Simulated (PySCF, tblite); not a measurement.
# C₅H₁₁B: geometry, infrared bands and NMR shifts

Aim: predict the infrared bands and NMR shifts of C₅H₁₁B (`C=C(C)B(C)C`).

Computed with tblite 0.8.0 and PySCF 2.14.0, with density-fitted response routines of our own, on a single molecule in the gas phase. Atoms are numbered from 0 throughout.

## (1) Starting geometry

17 atoms, charge 0, multiplicity 1; geometry from: force field or distance geometry start.

Bonds of the start (Å): C0–C1 1.33, C1–C2 1.50, C1–B3 1.59, B3–C4 1.60, B3–C5 1.60, C0–H6 1.09, C0–H7 1.08, C2–H8 1.11, C2–H9 1.12, C2–H10 1.11, C4–H11 1.11, C4–H12 1.11, C4–H13 1.12, C5–H14 1.11, C5–H15 1.11, C5–H16 1.10.

## (2) Geometry optimisation with GFN2-xTB

The job: settings as JSON, then the geometry in Å.

```
{"job": {"kind": "relax", "xc": "GFN2-xTB", "basis": "xTB"}, "charge": 0, "multiplicity": 1}
C     -1.592100    -0.666800    -1.109600
C     -0.927500     0.002600    -0.166400
C     -1.654400     0.865300     0.829000
B      0.658300    -0.113200    -0.054000
C      1.437800     0.676100     1.104100
C      1.485600    -1.031400    -1.065100
H     -2.680100    -0.579600    -1.188100
H     -1.094400    -1.294700    -1.827900
H     -1.482600     0.499000     1.859800
H     -2.763700     0.865700     0.646200
H     -1.306100     1.914100     0.742800
H      1.255700     1.763000     0.979300
H      1.069800     0.352900     2.102600
H      2.534400     0.487100     1.033500
H      2.571600    -0.981500    -0.829500
H      1.146200    -2.082200    -0.970900
H      1.334700    -0.664300    -2.095800
```

The run is started by

```sh
> OMP_NUM_THREADS=1 python probes_run.py task.json out
```

This one command runs all jobs of the session in turn.

Log:

```text
step      E/eV     max force
  0    -476.01639    0.970
  1    -476.10154    0.593
  2    -476.15235    0.588
  3    -476.16180    0.284
  4    -476.16452    0.114
  5    -476.16543    0.110
  6    -476.16680    0.087
  7    -476.16772    0.109
  8    -476.16851    0.080
  9    -476.16897    0.051
 10    -476.16939    0.046
 11    -476.16983    0.061
 12    -476.17026    0.059
 13    -476.17063    0.042
 14    -476.17097    0.043
 15    -476.17133    0.053
 16    -476.17164    0.059
 17    -476.17183    0.036
 18    -476.17192    0.020
 19    -476.17197    0.018
 20    -476.17201    0.020
 21    -476.17204    0.017
 22    -476.17207    0.013
 23    -476.17210    0.016
 24    -476.17213    0.016
 25    -476.17217    0.016
 26    -476.17220    0.013
 27    -476.17221    0.010
```

Step by step:

```
step  energy from step 0 (eV)  largest force (eV/Å)
   0                   0.0000                0.9704
   1                  -0.0851                0.5932
   2                  -0.1360                0.5878
   3                  -0.1454                0.2836
   4                  -0.1481                0.1141
   5                  -0.1490                0.1104
   6                  -0.1504                0.0867
   7                  -0.1513                0.1094
   8                  -0.1521                0.0804
   9                  -0.1526                0.0514
  10                  -0.1530                0.0463
  11                  -0.1534                0.0611
  12                  -0.1539                0.0590
  13                  -0.1542                0.0423
  14                  -0.1546                0.0430
  15                  -0.1549                0.0535
  16                  -0.1553                0.0587
  17                  -0.1554                0.0356
  18                  -0.1555                0.0199
  19                  -0.1556                0.0180
  20                  -0.1556                0.0198
  21                  -0.1556                0.0168
  22                  -0.1557                0.0134
  23                  -0.1557                0.0162
  24                  -0.1557                0.0162
  25                  -0.1558                0.0157
  26                  -0.1558                0.0126
  27                  -0.1558                0.0100
```

Distances of close pairs at the start and the end, largest changes first:

```csv
bond,before (Å),after (Å),change (Å)
C2–H9,1.124,1.088,-0.036
C4–H13,1.115,1.087,-0.028
C1–B3,1.594,1.568,-0.026
B3–C4,1.604,1.578,-0.025
C5–H14,1.112,1.087,-0.025
C4–H12,1.112,1.090,-0.023
C2–H10,1.108,1.089,-0.020
C4–H11,1.109,1.090,-0.020
```

The final coordinates are the input of the step that follows.

## (3) Infrared spectrum with GFN2-xTB

The job: settings as JSON, then the geometry in Å.

```
{"job": {"kind": "ir", "xc": "GFN2-xTB", "basis": "xTB"}, "charge": 0, "multiplicity": 1}
C     -1.586525    -0.653989    -1.097403
C     -0.893051    -0.006030    -0.158229
C     -1.640577     0.860805     0.821075
B      0.666644    -0.119286    -0.043239
C      1.419412     0.675944     1.093691
C      1.476569    -1.022426    -1.055619
H     -2.661645    -0.578303    -1.179665
H     -1.109157    -1.287632    -1.825450
H     -1.465348     0.516954     1.839233
H     -2.711427     0.845472     0.627905
H     -1.290728     1.889926     0.757171
H      1.230599     1.745796     1.010424
H      1.053930     0.388795     2.079199
H      2.497514     0.534679     1.092467
H      2.549578    -1.019749    -0.879301
H      1.141837    -2.057866    -1.008459
H      1.315378    -0.701059    -2.083709
```

Log:

```text
mode    cm-1     km/mol
  1     -53.9      0.02
  2      -7.2      1.21
  3      69.7      3.35
  4     162.8      1.49
  5     214.3      0.03
  6     250.1      0.06
  7     301.2      0.01
  8     381.9      0.56
  9     430.8      0.03
 10     470.4      7.41
 11     652.6      0.72
 12     655.0      0.16
 13     686.4      0.01
 14     830.8      1.88
 15     878.7      1.31
 16     884.4    119.37
 17     924.3     50.02
 18     963.5      0.93
 19    1015.2     15.79
 20    1034.7      1.01
 21    1114.9    120.95
 22    1139.1    160.45
 23    1271.7     78.61
 24    1381.3     44.79
 25    1390.0      5.43
 26    1397.9      6.58
 27    1420.3      7.57
 28    1481.8      1.97
 29    1486.7      1.68
 30    1493.4      0.33
 31    1497.6      4.13
 32    1498.1      4.22
 33    1504.6      1.31
 34    1652.6     34.25
 35    3000.1     12.41
 36    3006.6     29.43
 37    3008.9     58.02
 38    3013.1     19.09
 39    3017.8     21.69
 40    3021.4     33.24
 41    3025.8     37.42
 42    3035.6      2.46
 43    3040.1     86.59
 44    3062.6     57.85
 45    3117.9     34.97
```

The strongest bands and the atoms that carry them (share of the mass-weighted mode):

| cm⁻¹ | km/mol | atoms |
| --- | --- | --- |
| 884 | 119.4 | B3 26 %, H15 12 %, H16 12 %, H11 11 % |
| 924 | 50.0 | H6 41 %, H7 29 %, C0 23 % |
| 1115 | 121.0 | B3 37 % |
| 1139 | 160.4 | B3 70 %, C4 10 % |
| 1272 | 78.6 | C1 49 %, B3 22 % |
| 3009 | 58.0 | H10 43 %, H8 42 % |
| 3040 | 86.6 | H13 54 %, H14 37 % |
| 3063 | 57.9 | H6 90 % |

## (4) NMR shieldings: PBE0/pcSseg-1

Settings changed since step 3:

```diff
@@ -1,2 +1,2 @@
-{"job": {"kind": "ir", "xc": "GFN2-xTB", "basis": "xTB"}, "charge": 0, "multiplicity": 1}
+{"job": {"kind": "nmr", "xc": "PBE0", "basis": "pcSseg-1"}, "charge": 0, "multiplicity": 1}
 C     -1.586525    -0.653989    -1.097403
```

With the program's defaults for keys left out, this is: GIAO PBE0/pcSseg-1 NMR shielding, non-relativistic, gas phase.

Log:

```text
coarse grid: 13336 points
cycle   1  E = -221.5772362630  dE =  3.876e-01  |g| = 5.112e-01  |ddm| = 3.438e+00
cycle   2  E = -221.5678907847  dE =  9.345e-03  |g| = 5.477e-01  |ddm| = 9.621e-01
cycle   3  E = -221.6478330407  dE = -7.994e-02  |g| = 6.802e-02  |ddm| = 5.469e-01
cycle   4  E = -221.6487743969  dE = -9.414e-04  |g| = 3.288e-02  |ddm| = 7.751e-02
cycle   5  E = -221.6490570915  dE = -2.827e-04  |g| = 2.278e-03  |ddm| = 2.639e-02
cycle   6  E = -221.6490582312  dE = -1.140e-06  |g| = 5.119e-04  |ddm| = 2.551e-03
final grid: 126344 points
cycle   7  E = -221.6825888501  dE = -4.292e-05  |g| = 8.794e-03  |ddm| = 3.081e-02
cycle   8  E = -221.6825864700  dE =  2.380e-06  |g| = 9.362e-03  |ddm| = 1.530e-02
cycle   9  E = -221.6826090631  dE = -2.259e-05  |g| = 6.320e-04  |ddm| = 7.942e-03
cycle  10  E = -221.6826091427  dE = -7.962e-08  |g| = 3.070e-04  |ddm| = 7.180e-04
cycle  11  E = -221.6826091675  dE = -2.484e-08  |g| = 2.942e-05  |ddm| = 2.603e-04
cycle  12  E = -221.6826091677  dE = -1.998e-10  |g| = 1.030e-05  |ddm| = 3.653e-05
converged SCF energy = -221.6826091677

GIAO shielding tensors (ppm)
atom      isotropic    diamagn.    paramagn.     s11        s22        s33       span
  0 C       44.215     254.986    -210.771    -67.599     55.018    145.227    212.825
  1 C       28.715     260.916    -232.201    -91.923     -1.302    179.370    271.293
  2 C      159.616     247.644     -88.028    143.577    153.013    182.258     38.681
  3 B       22.428     188.348    -165.920    -48.394     -1.761    117.438    165.832
  4 C      171.980     253.657     -81.677    155.979    176.162    183.799     27.820
  5 C      175.386     253.594     -78.208    160.327    177.623    188.207     27.881
  6 H       25.423      31.526      -6.103     22.405     24.982     28.882      6.477
  7 H       25.463      33.225      -7.763     23.437     23.872     29.079      5.641
  8 H       29.580      30.697      -1.117     25.662     29.039     34.040      8.378
  9 H       29.917      30.491      -0.574     26.192     29.088     34.472      8.280
 10 H       29.581      30.686      -1.105     25.677     29.016     34.050      8.373
 11 H       30.778      31.551      -0.773     26.356     30.266     35.712      9.356
 12 H       30.773      31.549      -0.776     26.350     30.258     35.711      9.361
 13 H       30.503      31.217      -0.714     26.568     29.619     35.321      8.753
 14 H       30.668      31.183      -0.515     26.744     29.913     35.349      8.605
 15 H       30.642      31.565      -0.923     26.315     29.787     35.823      9.508
 16 H       30.633      31.578      -0.946     26.295     29.794     35.809      9.514
```

Wall time 17 s (1 thread of Arm Neoverse V2, shared host); peak memory 0.72 GiB.

The references, computed at this level on geometries of the same kind, shield at (ppm): 1H TMS 31.72, 13C TMS 186.9, 11B BF3·OEt2 100.1. Their shielding less the atom's gives the shift. The references are single molecules in the gas phase. Atoms listed in one row are averaged.

```
                       atoms                              environment  σ (ppm)  δ (ppm)  δ scaled to CDCl3
                          C1          fully substituted alkene carbon     28.7    158.2              152.5
                          C0                     terminal =CH2 carbon     44.2    142.7              137.4
                          C2                    allylic methyl carbon    159.6     27.3               24.7
                      C4, C5                methyl carbon bonded to B    173.7     13.2               11.0
                          H6       hydrogen on a terminal =CH2 carbon    25.42     6.29               6.04
                          H7       hydrogen on a terminal =CH2 carbon    25.46     6.25               6.00
                 H8, H9, H10     hydrogen on an allylic methyl carbon    29.69     2.02               2.01
H11, H12, H13, H14, H15, H16  hydrogen on a methyl carbon bonded to B    30.67     1.05               1.10
                          B3                      boron bonded to 3 C     22.4     77.6                  –
```

The scaled column applies a straight-line fit of computed shieldings to shifts measured in CDCl3 (root-mean-square error 0.16 ppm for H, 1.9 ppm for C).

The run also stored atomic charges by several schemes (e):

| atoms | Mulliken | IAO | Hirshfeld | ESP fit |
| --- | --- | --- | --- | --- |
| C0 | -0.08 | -0.26 | -0.08 | -0.50 |
| C1 | -0.55 | -0.10 | -0.06 | 0.02 |
| C2 | -0.18 | -0.41 | -0.12 | -0.46 |
| B3 | 0.55 | 0.31 | 0.20 | 0.65 |
| C4, C5 | -0.53 | -0.58 | -0.20 | -0.68 |

Mayer bond orders: C0–C1 1.96, C1–C2 1.07, C1–B3 0.90, B3–C4 1.05, B3–C5 1.05.

## (5) Summary of results

| quantity | value |
| --- | --- |
| strongest single infrared mode (GFN2-xTB) | 1139 cm⁻¹, 160 km/mol |
| zero-point energy (GFN2-xTB) | 91.3 kcal/mol |
| 13C shifts against TMS (PBE0/pcSseg-1) | 158.2, 142.7, 27.3, 13.2 ppm |
| 1H shifts against TMS (PBE0/pcSseg-1) | 6.29, 6.25, 2.02, 1.05 ppm |
| 11B shifts against BF3·OEt2 (PBE0/pcSseg-1) | 77.6 ppm |

What this shows: The optimisation took 27 steps and gained 0.156 eV; among the bonded pairs, C2–H9 changed most, from 1.124 to 1.088 Å. The lowest mode is imaginary (54i cm⁻¹), so the xTB geometry is not a minimum. The strongest single mode, at 1139 cm⁻¹, moves mainly B3. GFN2-xTB is a fitted tight-binding method: band positions and strengths are rough. Its intensities can rank the bands wrongly. The most deshielded carbon is C1 (fully substituted alkene carbon), at 158.2 ppm: an sp2 carbon of a C=C bond. At PBE0/pcSseg-1: Shielding is most anisotropic at C1 (span 271 ppm, paramagnetic term -232 ppm).
